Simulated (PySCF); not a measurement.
# AlH₈NOSi: core binding energies at several levels of theory

How much do the core binding energies of AlH₈NOSi (`[NH3+][AlH2-][O][SiH3]`) depend on the level of theory, and what does each level cost?

The runs use PySCF 2.14.0, with density-fitted response routines of our own; the level of theory stands in each step. All values are computed, except where a source is named. Atoms count from 0, in the outputs and in this text.

## Step 1: The molecule as given

12 atoms, charge 0, multiplicity 1; geometry from: GFN2-xTB. The atoms were then displaced at random by about 0.01 Å, so the start is not that level's minimum.

Bonds of the start (Å): N0–Al1 2.11, Al1–O2 1.71, O2–Si3 1.57, N0–H4 1.00, N0–H5 1.01, N0–H6 1.01, Al1–H7 1.56, Al1–H8 1.57, Si3–H9 1.47, Si3–H10 1.47, Si3–H11 1.49.

## Step 2: Geometry optimisation at PBE0-D3(BJ)/def2-SVP

What the job is given:

```
{"job": {"xc": "PBE0", "basis": "def2-SVP", "d3": "d3bj", "grid": 1, "shake": 0.01, "kind": "geom"}, "charge": 0, "multiplicity": 1}
N      1.920810    -0.576860     0.235470
Al     0.682780     1.128100     0.183240
O     -0.829560     0.355700     0.018250
Si    -2.239570    -0.319370    -0.128380
H      2.890090    -0.365990     0.315480
H      1.749110    -1.091520    -0.617740
H      1.609770    -1.113580     1.026460
H      1.250310     1.834670    -1.091580
H      1.011880     1.709110     1.609490
H     -2.046660    -1.765310    -0.301970
H     -2.943620     0.254770    -1.284590
H     -3.015660    -0.077990     1.115080
```

Command:

```
$ OMP_NUM_THREADS=1 python probes_run.py task.json out
```

One launch serves the whole session: the jobs run in the order shown.

The program printed:

```text
step   0  E = -666.15932165  max force = 0.038912
step   1  E = -666.16590654  max force = 0.011957
step   2  E = -666.16649518  max force = 0.003194
step   3  E = -666.16658681  max force = 0.001034
step   4  E = -666.16660935  max force = 0.001281
step   5  E = -666.16664277  max force = 0.001329
step   6  E = -666.16668509  max force = 0.001374
step   7  E = -666.16674238  max force = 0.001489
step   8  E = -666.16678834  max force = 0.000970
step   9  E = -666.16682230  max force = 0.000503
step  10  E = -666.16684030  max force = 0.000538
step  11  E = -666.16685776  max force = 0.000463
step  12  E = -666.16686959  max force = 0.000356
optimisation converged
```

Wall time 45 s (1 thread of Arm Neoverse V2, shared host); peak memory 0.42 GiB.

Step by step:

| step | energy from step 0 (eV) | largest force component (eV/Å) |
| --- | --- | --- |
| 0 | 0.0000 | 2.0009 |
| 1 | -0.1792 | 0.6149 |
| 2 | -0.1952 | 0.1642 |
| 3 | -0.1977 | 0.0532 |
| 4 | -0.1983 | 0.0659 |
| 5 | -0.1992 | 0.0683 |
| 6 | -0.2004 | 0.0707 |
| 7 | -0.2019 | 0.0766 |
| 8 | -0.2032 | 0.0499 |
| 9 | -0.2041 | 0.0259 |
| 10 | -0.2046 | 0.0277 |
| 11 | -0.2051 | 0.0238 |
| 12 | -0.2054 | 0.0183 |

Close pairs (by a distance rule), those that changed most:

| bond | before (Å) | after (Å) | change (Å) |
| --- | --- | --- | --- |
| O2–Si3 | 1.570 | 1.632 | +0.061 |
| N0–Al1 | 2.108 | 2.057 | -0.051 |
| Al1–H7 | 1.564 | 1.601 | +0.036 |
| Al1–O2 | 1.706 | 1.738 | +0.032 |
| Si3–H9 | 1.469 | 1.501 | +0.032 |
| Si3–H10 | 1.470 | 1.499 | +0.028 |
| N0–H4 | 0.995 | 1.021 | +0.026 |
| Al1–H8 | 1.575 | 1.600 | +0.025 |

The next job starts from the end point, and lists it.

| at the end point | value |
| --- | --- |
| point group (found at 0.08 Å tolerance) | C1 |
| rotational constants (GHz, main isotopes) | 9.662, 1.843, 1.629 |
| dipole moment (D) | 5.69 |

## Step 3: Core holes by ΔSCF: SCAN, X2C

What the job is given:

```
{"job": {"kind": "xps"}, "charge": 0, "multiplicity": 1}
N      1.921461    -0.749957     0.342241
Al     0.660282     0.874323     0.302118
O     -0.804520    -0.045954     0.134873
Si    -2.363449    -0.503263    -0.016063
H      2.910080    -0.504912     0.412332
H      1.798039    -1.306103    -0.505647
H      1.693843    -1.353856     1.133887
H      1.178987     1.624665    -1.013004
H      0.941286     1.511409     1.743003
H     -2.449815    -1.987091    -0.222427
H     -3.029934     0.153379    -1.186729
H     -3.162644    -0.174846     1.208567
```

Method: delta-SCF UKS SCAN, pcX-2 on the ionised atom, pcseg-1 elsewhere, spin-free X2C.

The program printed:

```text
ground state, core basis on atom 0 (N), 135 functions
  cycle   1  E = -667.61374496  |g| = 8.47e-01
  cycle   2  E = -666.97957736  |g| = 1.92e+00
  cycle   3  E = -667.75164245  |g| = 1.72e-01
  cycle   4  E = -667.75652866  |g| = 1.06e-01
  cycle   5  E = -667.75864100  |g| = 1.63e-02
  cycle   6  E = -667.75872425  |g| = 1.85e-03
  cycle   7  E = -667.75872466  |g| = 5.35e-04
  cycle   8  E = -667.75872584  |g| = 6.56e-05
  E(ground) = -667.82570505 Eh
hole in N 1s of atom 0
  cycle   1  E = -652.09493254  |g| = 1.85e+00
  cycle   2  E = -644.15599047  |g| = 3.34e+00
  cycle   3  E = -652.55758115  |g| = 5.61e-01
  cycle   4  E = -652.64746039  |g| = 5.46e-01
  cycle   5  E = -652.74863563  |g| = 2.24e-01
  cycle   6  E = -652.76860966  |g| = 2.45e-02
  cycle   7  E = -652.76898522  |g| = 6.51e-03
  cycle   8  E = -652.76901265  |g| = 1.39e-03
  cycle   9  E = -652.76901369  |g| = 5.55e-04
  cycle  10  E = -652.76901340  |g| = 1.93e-04
  E(ion) = -652.83566482 Eh   <S^2> = 0.7641   hole on atom = 1.000   binding energy = 407.900 eV
ground state, core basis on atom 1 (Al), 146 functions
  cycle   1  E = -667.82074937  |g| = 2.42e-01
  cycle   2  E = -667.82089502  |g| = 4.47e-02
  cycle   3  E = -667.82093875  |g| = 2.98e-02
  cycle   4  E = -667.82102245  |g| = 1.28e-02
  cycle   5  E = -667.82105409  |g| = 9.93e-04
  cycle   6  E = -667.82105575  |g| = 2.89e-04
  E(ground) = -667.85318770 Eh
hole in Al 1s of atom 1
  cycle   1  E = -609.26659379  |g| = 3.97e+00
  cycle   2  E = -609.66844711  |g| = 1.88e+00
  cycle   3  E = -610.15142646  |g| = 4.77e-01
  cycle   4  E = -610.21744179  |g| = 3.42e-01
  cycle   5  E = -610.25839197  |g| = 1.14e-01
  cycle   6  E = -610.26426718  |g| = 1.73e-02
  cycle   7  E = -610.26432346  |g| = 1.28e-02
  cycle   8  E = -610.26439656  |g| = 1.97e-03
  cycle   9  E = -610.26439778  |g| = 4.34e-04
  E(ion) = -610.29974800 Eh   <S^2> = 0.7519   hole on atom = 1.000   binding energy = 1566.109 eV
hole in Al 2p of atom 1
  cycle   1  E = -664.60620644  |g| = 1.07e+00
  cycle   2  E = -664.67298394  |g| = 8.20e-01
  cycle   3  E = -664.86783420  |g| = 1.68e-01
  cycle   4  E = -664.87514763  |g| = 1.21e-01
  cycle   5  E = -664.88003684  |g| = 4.00e-02
  cycle   6  E = -664.88075918  |g| = 8.15e-03
  cycle   7  E = -664.88077929  |g| = 4.67e-03
  cycle   8  E = -664.88079009  |g| = 5.09e-04
  cycle   9  E = -664.88078978  |g| = 1.73e-04
  E(ion) = -664.92073117 Eh   <S^2> = 0.7516   hole on atom = 1.003   binding energy = 79.796 eV
  2p3/2 = 79.468 eV   2p1/2 = 79.947 eV
ground state, core basis on atom 2 (O), 135 functions
  cycle   1  E = -667.78228824  |g| = 1.12e-01
  cycle   2  E = -667.77957759  |g| = 1.41e-01
  cycle   3  E = -667.78265425  |g| = 5.07e-02
  cycle   4  E = -667.78309652  |g| = 2.42e-03
  cycle   5  E = -667.78309573  |g| = 4.25e-04
  E(ground) = -667.84789320 Eh
hole in O 1s of atom 2
  cycle   1  E = -647.22851553  |g| = 2.23e+00
  cycle   2  E = -646.84671699  |g| = 2.16e+00
  cycle   3  E = -648.02740075  |g| = 3.51e-01
  cycle   4  E = -648.06104136  |g| = 5.45e-02
  cycle   5  E = -648.06215448  |g| = 1.97e-02
  cycle   6  E = -648.06231003  |g| = 9.03e-03
  cycle   7  E = -648.06234574  |g| = 1.93e-03
  cycle   8  E = -648.06234761  |g| = 4.94e-04
  E(ion) = -648.12830619 Eh   <S^2> = 0.7622   hole on atom = 1.000   binding energy = 536.597 eV
ground state, core basis on atom 3 (Si), 146 functions
  cycle   1  E = -667.84599883  |g| = 3.04e-01
  cycle   2  E = -667.84129740  |g| = 1.91e-01
  cycle   3  E = -667.84089687  |g| = 1.91e-01
  cycle   4  E = -667.84786121  |g| = 1.54e-02
  cycle   5  E = -667.84789993  |g| = 1.61e-03
  cycle   6  E = -667.84790133  |g| = 3.57e-04
  E(ground) = -667.87488373 Eh
hole in Si 1s of atom 3
  cycle   1  E = -598.92818404  |g| = 4.35e+00
  cycle   2  E = -597.68485306  |g| = 2.36e+00
  cycle   3  E = -598.01354374  |g| = 1.64e+00
  cycle   4  E = -599.86983804  |g| = 4.84e-01
  cycle   5  E = -599.87059776  |g| = 5.14e-01
  cycle   6  E = -599.97122454  |g| = 7.04e-02
  cycle   7  E = -599.97420849  |g| = 1.93e-02
  cycle   8  E = -599.97437489  |g| = 8.92e-03
  cycle   9  E = -599.97440741  |g| = 2.60e-03
  cycle  10  E = -599.97441104  |g| = 3.98e-04
  E(ion) = -600.01024962 Eh   <S^2> = 0.7523   hole on atom = 1.000   binding energy = 1846.691 eV
hole in Si 2p of atom 3
  cycle   1  E = -663.59037421  |g| = 1.23e+00
  cycle   2  E = -662.13476552  |g| = 1.45e+00
  cycle   3  E = -663.71211320  |g| = 5.06e-01
  cycle   4  E = -663.88954120  |g| = 1.41e-01
  cycle   5  E = -663.89297933  |g| = 1.73e-01
  cycle   6  E = -663.90443218  |g| = 2.28e-02
  cycle   7  E = -663.90471728  |g| = 5.48e-03
  cycle   8  E = -663.90472893  |g| = 3.01e-03
  cycle   9  E = -663.90473285  |g| = 4.97e-04
  E(ion) = -663.94370729 Eh   <S^2> = 0.7513   hole on atom = 1.003   binding energy = 106.973 eV
  2p3/2 = 106.740 eV   2p1/2 = 107.364 eV
```

Run time: 27 s. Hardware: 1 thread of Arm Neoverse V2, shared host; peak memory 0.51 GiB.

The holes in one table. −ε is the ground-state orbital energy:

| hole | stands for | environment | ΔSCF (eV; 2p as the shell's mean) | −ε (eV) | ⟨S²⟩ |
| --- | --- | --- | --- | --- | --- |
| N1s on N0 | N0 | donor nitrogen of a Lewis adduct | 407.90 | 388.1 | 0.764 |
| Al1s on Al1 | Al1 | aluminium bonded to N, O, 2 H | 1566.11 | 1517.3 | 0.752 |
| Al2p on Al1 | Al1 | aluminium bonded to N, O, 2 H | 79.63 | 69.8 | 0.752 |
| O1s on O2 | O2 | oxygen bonded to Al, Si | 536.60 | 515.3 | 0.762 |
| Si1s on Si3 | Si3 | silicon bonded to O, 3 H | 1846.69 | 1793.2 | 0.752 |
| Si2p on Si3 | Si3 | silicon bonded to O, 3 H | 106.95 | 95.9 | 0.751 |

With the spin-orbit splitting: Al1 2p3/2 79.47, 2p1/2 79.95 eV; Si3 2p3/2 106.74, 2p1/2 107.36 eV. The table gives each 2p level as the mean over the whole 2p shell (two parts 2p3/2, one part 2p1/2), which differs a little from the single hole in the log.

## Step 4: Core-electron binding energies: B3LYP, X2C

The job, as its differences from that of step 3:

```diff
@@ -1,2 +1,2 @@
-{"job": {"kind": "xps"}, "charge": 0, "multiplicity": 1}
+{"job": {"kind": "xps", "xc": "B3LYP"}, "charge": 0, "multiplicity": 1}
 N      1.921461    -0.749957     0.342241
```

With the program's defaults for keys left out, this is: delta-SCF UKS B3LYP, pcX-2 on the ionised atom, pcseg-1 elsewhere, spin-free X2C.

The program printed:

```text
ground state, core basis on atom 0 (N), 135 functions
  cycle   1  E = -667.74233358  |g| = 8.60e-01
  cycle   2  E = -667.25794096  |g| = 1.75e+00
  cycle   3  E = -667.88433285  |g| = 1.26e-01
  cycle   4  E = -667.88668938  |g| = 8.26e-02
  cycle   5  E = -667.88796129  |g| = 1.11e-02
  cycle   6  E = -667.88799537  |g| = 1.05e-03
  cycle   7  E = -667.88799475  |g| = 3.19e-04
  E(ground) = -667.88774958 Eh
hole in N 1s of atom 0
  cycle   1  E = -652.23274636  |g| = 1.86e+00
  cycle   2  E = -647.27611752  |g| = 2.81e+00
  cycle   3  E = -652.67312376  |g| = 5.94e-01
  cycle   4  E = -652.84775548  |g| = 3.56e-01
  cycle   5  E = -652.88372305  |g| = 2.04e-01
  cycle   6  E = -652.89929772  |g| = 2.16e-02
  cycle   7  E = -652.89954039  |g| = 5.00e-03
  cycle   8  E = -652.89955392  |g| = 9.51e-04
  cycle   9  E = -652.89955374  |g| = 2.90e-04
  E(ion) = -652.89949218 Eh   <S^2> = 0.7584   hole on atom = 1.000   binding energy = 407.851 eV
ground state, core basis on atom 1 (Al), 146 functions
  cycle   1  E = -667.92489544  |g| = 1.41e-01
  cycle   2  E = -667.92501274  |g| = 3.97e-02
  cycle   3  E = -667.92508440  |g| = 2.47e-02
  cycle   4  E = -667.92517122  |g| = 8.74e-03
  cycle   5  E = -667.92518582  |g| = 1.20e-03
  cycle   6  E = -667.92518479  |g| = 1.69e-04
  E(ground) = -667.92472483 Eh
hole in Al 1s of atom 1
  cycle   1  E = -609.39997388  |g| = 4.02e+00
  cycle   2  E = -609.91708446  |g| = 1.81e+00
  cycle   3  E = -610.34517440  |g| = 3.94e-01
  cycle   4  E = -610.38107165  |g| = 2.78e-01
  cycle   5  E = -610.40958397  |g| = 6.69e-02
  cycle   6  E = -610.41157805  |g| = 1.03e-02
  cycle   7  E = -610.41161117  |g| = 5.15e-03
  cycle   8  E = -610.41162228  |g| = 4.98e-04
  E(ion) = -610.41119592 Eh   <S^2> = 0.7516   hole on atom = 1.000   binding energy = 1565.023 eV
hole in Al 2p of atom 1
  cycle   1  E = -664.71905054  |g| = 1.08e+00
  cycle   2  E = -664.82997290  |g| = 7.57e-01
  cycle   3  E = -664.98544485  |g| = 1.17e-01
  cycle   4  E = -664.98844632  |g| = 9.09e-02
  cycle   5  E = -664.99137913  |g| = 2.15e-02
  cycle   6  E = -664.99158740  |g| = 3.73e-03
  cycle   7  E = -664.99159402  |g| = 1.04e-03
  cycle   8  E = -664.99159389  |g| = 2.20e-04
  E(ion) = -664.99116721 Eh   <S^2> = 0.7513   hole on atom = 1.003   binding energy = 79.826 eV
  2p3/2 = 79.602 eV   2p1/2 = 80.034 eV
ground state, core basis on atom 2 (O), 135 functions
  cycle   1  E = -667.91139128  |g| = 7.07e-02
  cycle   2  E = -667.91102759  |g| = 5.77e-02
  cycle   3  E = -667.91136438  |g| = 3.89e-02
  cycle   4  E = -667.91161609  |g| = 1.63e-03
  cycle   5  E = -667.91161742  |g| = 1.36e-04
  E(ground) = -667.91088659 Eh
hole in O 1s of atom 2
  cycle   1  E = -647.37144937  |g| = 2.24e+00
  cycle   2  E = -647.08690138  |g| = 2.13e+00
  cycle   3  E = -648.18150277  |g| = 2.75e-01
  cycle   4  E = -648.20157343  |g| = 3.72e-02
  cycle   5  E = -648.20196297  |g| = 1.45e-02
  cycle   6  E = -648.20204632  |g| = 3.25e-03
  cycle   7  E = -648.20205071  |g| = 5.02e-04
  cycle   8  E = -648.20205101  |g| = 1.85e-04
  E(ion) = -648.20099933 Eh   <S^2> = 0.7567   hole on atom = 1.000   binding energy = 536.333 eV
ground state, core basis on atom 3 (Si), 146 functions
  cycle   1  E = -667.95063920  |g| = 1.75e-01
  cycle   2  E = -667.94978918  |g| = 9.95e-02
  cycle   3  E = -667.95003531  |g| = 8.61e-02
  cycle   4  E = -667.95138306  |g| = 1.15e-02
  cycle   5  E = -667.95140373  |g| = 7.59e-04
  cycle   6  E = -667.95140280  |g| = 1.63e-04
  E(ground) = -667.95127877 Eh
hole in Si 1s of atom 3
  cycle   1  E = -599.07006238  |g| = 4.38e+00
  cycle   2  E = -597.94511636  |g| = 2.30e+00
  cycle   3  E = -599.02577910  |g| = 1.31e+00
  cycle   4  E = -600.05037170  |g| = 4.42e-01
  cycle   5  E = -600.07906827  |g| = 3.80e-01
  cycle   6  E = -600.13372181  |g| = 3.56e-02
  cycle   7  E = -600.13440020  |g| = 7.69e-03
  cycle   8  E = -600.13441761  |g| = 5.04e-03
  cycle   9  E = -600.13442763  |g| = 4.90e-04
  E(ion) = -600.13418688 Eh   <S^2> = 0.7517   hole on atom = 1.000   binding energy = 1845.397 eV
hole in Si 2p of atom 3
  cycle   1  E = -663.70212334  |g| = 1.22e+00
  cycle   2  E = -663.75752727  |g| = 9.34e-01
  cycle   3  E = -663.99852769  |g| = 2.25e-01
  cycle   4  E = -664.01366455  |g| = 1.26e-01
  cycle   5  E = -664.01940789  |g| = 2.24e-02
  cycle   6  E = -664.01966440  |g| = 2.02e-03
  cycle   7  E = -664.01966443  |g| = 1.02e-03
  cycle   8  E = -664.01966666  |g| = 3.45e-04
  E(ion) = -664.01942886 Eh   <S^2> = 0.7516   hole on atom = 1.002   binding energy = 106.991 eV
  2p3/2 = 106.768 eV   2p1/2 = 107.388 eV
```

Wall time 32 s (1 thread of Arm Neoverse V2, shared host); peak memory 0.53 GiB.

The holes in one table. −ε is the ground-state orbital energy:

| hole | stands for | environment | ΔSCF (eV; 2p as the shell's mean) | −ε (eV) | ⟨S²⟩ |
| --- | --- | --- | --- | --- | --- |
| N1s on N0 | N0 | donor nitrogen of a Lewis adduct | 407.85 | 391.9 | 0.758 |
| Al1s on Al1 | Al1 | aluminium bonded to N, O, 2 H | 1565.02 | 1526.4 | 0.752 |
| Al2p on Al1 | Al1 | aluminium bonded to N, O, 2 H | 79.75 | 71.9 | 0.751 |
| O1s on O2 | O2 | oxygen bonded to Al, Si | 536.33 | 519.5 | 0.757 |
| Si1s on Si3 | Si3 | silicon bonded to O, 3 H | 1845.40 | 1802.7 | 0.752 |
| Si2p on Si3 | Si3 | silicon bonded to O, 3 H | 106.97 | 98.5 | 0.752 |

With the spin-orbit splitting: Al1 2p3/2 79.60, 2p1/2 80.03 eV; Si3 2p3/2 106.77, 2p1/2 107.39 eV. The table gives each 2p level as the mean over the whole 2p shell (two parts 2p3/2, one part 2p1/2), which differs a little from the single hole in the log.

## Step 5: Core-electron binding energies: PBE0, X2C

The job, as its differences from that of step 4:

```diff
@@ -1,2 +1,2 @@
-{"job": {"kind": "xps", "xc": "B3LYP"}, "charge": 0, "multiplicity": 1}
+{"job": {"kind": "xps", "xc": "PBE0"}, "charge": 0, "multiplicity": 1}
 N      1.921461    -0.749957     0.342241
```

With the program's defaults for keys left out, this is: delta-SCF UKS PBE0, pcX-2 on the ionised atom, pcseg-1 elsewhere, spin-free X2C.

The program printed:

```text
ground state, core basis on atom 0 (N), 135 functions
  cycle   1  E = -667.31386474  |g| = 7.85e-01
  cycle   2  E = -667.00959288  |g| = 1.45e+00
  cycle   3  E = -667.43500596  |g| = 8.97e-02
  cycle   4  E = -667.43627191  |g| = 5.31e-02
  cycle   5  E = -667.43680022  |g| = 7.96e-03
  cycle   6  E = -667.43681484  |g| = 7.59e-04
  cycle   7  E = -667.43681572  |g| = 2.30e-04
  E(ground) = -667.43667816 Eh
hole in N 1s of atom 0
  cycle   1  E = -651.79871038  |g| = 1.86e+00
  cycle   2  E = -649.02875102  |g| = 2.40e+00
  cycle   3  E = -652.29157230  |g| = 5.48e-01
  cycle   4  E = -652.43419210  |g| = 2.82e-01
  cycle   5  E = -652.45723172  |g| = 1.60e-01
  cycle   6  E = -652.46700143  |g| = 1.57e-02
  cycle   7  E = -652.46712651  |g| = 4.12e-03
  cycle   8  E = -652.46713905  |g| = 1.37e-03
  cycle   9  E = -652.46714062  |g| = 3.97e-04
  E(ion) = -652.46708794 Eh   <S^2> = 0.7601   hole on atom = 1.000   binding energy = 407.343 eV
ground state, core basis on atom 1 (Al), 146 functions
  cycle   1  E = -667.47342308  |g| = 1.79e-01
  cycle   2  E = -667.47349966  |g| = 3.43e-02
  cycle   3  E = -667.47349857  |g| = 3.08e-02
  cycle   4  E = -667.47366951  |g| = 6.17e-03
  cycle   5  E = -667.47367671  |g| = 1.10e-03
  cycle   6  E = -667.47367484  |g| = 9.94e-05
  E(ground) = -667.47335295 Eh
hole in Al 1s of atom 1
  cycle   1  E = -608.97929345  |g| = 4.02e+00
  cycle   2  E = -609.58135427  |g| = 1.70e+00
  cycle   3  E = -609.94678654  |g| = 3.30e-01
  cycle   4  E = -609.97294986  |g| = 2.21e-01
  cycle   5  E = -609.99121785  |g| = 5.23e-02
  cycle   6  E = -609.99241255  |g| = 7.34e-03
  cycle   7  E = -609.99242967  |g| = 3.61e-03
  cycle   8  E = -609.99243492  |g| = 3.68e-04
  E(ion) = -609.99215691 Eh   <S^2> = 0.7517   hole on atom = 1.000   binding energy = 1564.143 eV
hole in Al 2p of atom 1
  cycle   1  E = -664.28022443  |g| = 1.08e+00
  cycle   2  E = -664.42008137  |g| = 6.96e-01
  cycle   3  E = -664.54846156  |g| = 9.77e-02
  cycle   4  E = -664.55057080  |g| = 7.52e-02
  cycle   5  E = -664.55260060  |g| = 1.85e-02
  cycle   6  E = -664.55275323  |g| = 2.77e-03
  cycle   7  E = -664.55275531  |g| = 1.01e-03
  cycle   8  E = -664.55275505  |g| = 2.10e-04
  E(ion) = -664.55247022 Eh   <S^2> = 0.7518   hole on atom = 1.003   binding energy = 79.481 eV
  2p3/2 = 79.259 eV   2p1/2 = 79.688 eV
ground state, core basis on atom 2 (O), 135 functions
  cycle   1  E = -667.46016862  |g| = 9.22e-02
  cycle   2  E = -667.45993475  |g| = 4.90e-02
  cycle   3  E = -667.45993975  |g| = 4.99e-02
  cycle   4  E = -667.46036351  |g| = 1.39e-03
  cycle   5  E = -667.46036387  |g| = 1.37e-04
  E(ground) = -667.45974150 Eh
hole in O 1s of atom 2
  cycle   1  E = -646.93424013  |g| = 2.24e+00
  cycle   2  E = -646.76451692  |g| = 2.02e+00
  cycle   3  E = -647.75159606  |g| = 2.54e-01
  cycle   4  E = -647.76894855  |g| = 3.34e-02
  cycle   5  E = -647.76926663  |g| = 1.19e-02
  cycle   6  E = -647.76932330  |g| = 2.95e-03
  cycle   7  E = -647.76932798  |g| = 5.41e-04
  cycle   8  E = -647.76932799  |g| = 1.83e-04
  E(ion) = -647.76845551 Eh   <S^2> = 0.7579   hole on atom = 1.000   binding energy = 535.827 eV
ground state, core basis on atom 3 (Si), 146 functions
  cycle   1  E = -667.49862322  |g| = 2.18e-01
  cycle   2  E = -667.49768409  |g| = 1.00e-01
  cycle   3  E = -667.49749670  |g| = 1.02e-01
  cycle   4  E = -667.49941200  |g| = 8.07e-03
  cycle   5  E = -667.49942278  |g| = 5.04e-04
  cycle   6  E = -667.49942276  |g| = 1.49e-04
  E(ground) = -667.49934817 Eh
hole in Si 1s of atom 3
  cycle   1  E = -598.65041824  |g| = 4.38e+00
  cycle   2  E = -599.16686236  |g| = 1.83e+00
  cycle   3  E = -599.59777548  |g| = 5.25e-01
  cycle   4  E = -599.67473197  |g| = 3.23e-01
  cycle   5  E = -599.71284265  |g| = 7.16e-02
  cycle   6  E = -599.71524726  |g| = 4.93e-03
  cycle   7  E = -599.71525765  |g| = 1.91e-03
  cycle   8  E = -599.71525813  |g| = 6.56e-04
  cycle   9  E = -599.71525839  |g| = 1.42e-04
  E(ion) = -599.71510515 Eh   <S^2> = 0.7518   hole on atom = 1.000   binding energy = 1844.503 eV
hole in Si 2p of atom 3
  cycle   1  E = -663.26418732  |g| = 1.22e+00
  cycle   2  E = -663.36649250  |g| = 8.55e-01
  cycle   3  E = -663.56492214  |g| = 1.99e-01
  cycle   4  E = -663.57690590  |g| = 1.07e-01
  cycle   5  E = -663.58109012  |g| = 1.86e-02
  cycle   6  E = -663.58126300  |g| = 1.70e-03
  cycle   7  E = -663.58126498  |g| = 9.05e-04
  cycle   8  E = -663.58126494  |g| = 3.30e-04
  E(ion) = -663.58111235 Eh   <S^2> = 0.7520   hole on atom = 1.002   binding energy = 106.621 eV
  2p3/2 = 106.398 eV   2p1/2 = 107.014 eV
```

Wall time 31 s (1 thread of Arm Neoverse V2, shared host); peak memory 0.53 GiB.

Binding energies by hole, beside the orbital energy of the ground state; the difference holds orbital relaxation and, for a density functional, its self-interaction error:

| hole | stands for | environment | ΔSCF (eV; 2p as the shell's mean) | −ε (eV) | ⟨S²⟩ |
| --- | --- | --- | --- | --- | --- |
| N1s on N0 | N0 | donor nitrogen of a Lewis adduct | 407.34 | 393.7 | 0.760 |
| Al1s on Al1 | Al1 | aluminium bonded to N, O, 2 H | 1564.14 | 1529.8 | 0.752 |
| Al2p on Al1 | Al1 | aluminium bonded to N, O, 2 H | 79.40 | 72.6 | 0.752 |
| O1s on O2 | O2 | oxygen bonded to Al, Si | 535.83 | 521.7 | 0.758 |
| Si1s on Si3 | Si3 | silicon bonded to O, 3 H | 1844.50 | 1806.4 | 0.752 |
| Si2p on Si3 | Si3 | silicon bonded to O, 3 H | 106.60 | 99.2 | 0.752 |

With the spin-orbit splitting: Al1 2p3/2 79.26, 2p1/2 79.69 eV; Si3 2p3/2 106.40, 2p1/2 107.01 eV. The table gives each 2p level as the mean over the whole 2p shell (two parts 2p3/2, one part 2p1/2), which differs a little from the single hole in the log.

(Part 1 of 3 ends here.)
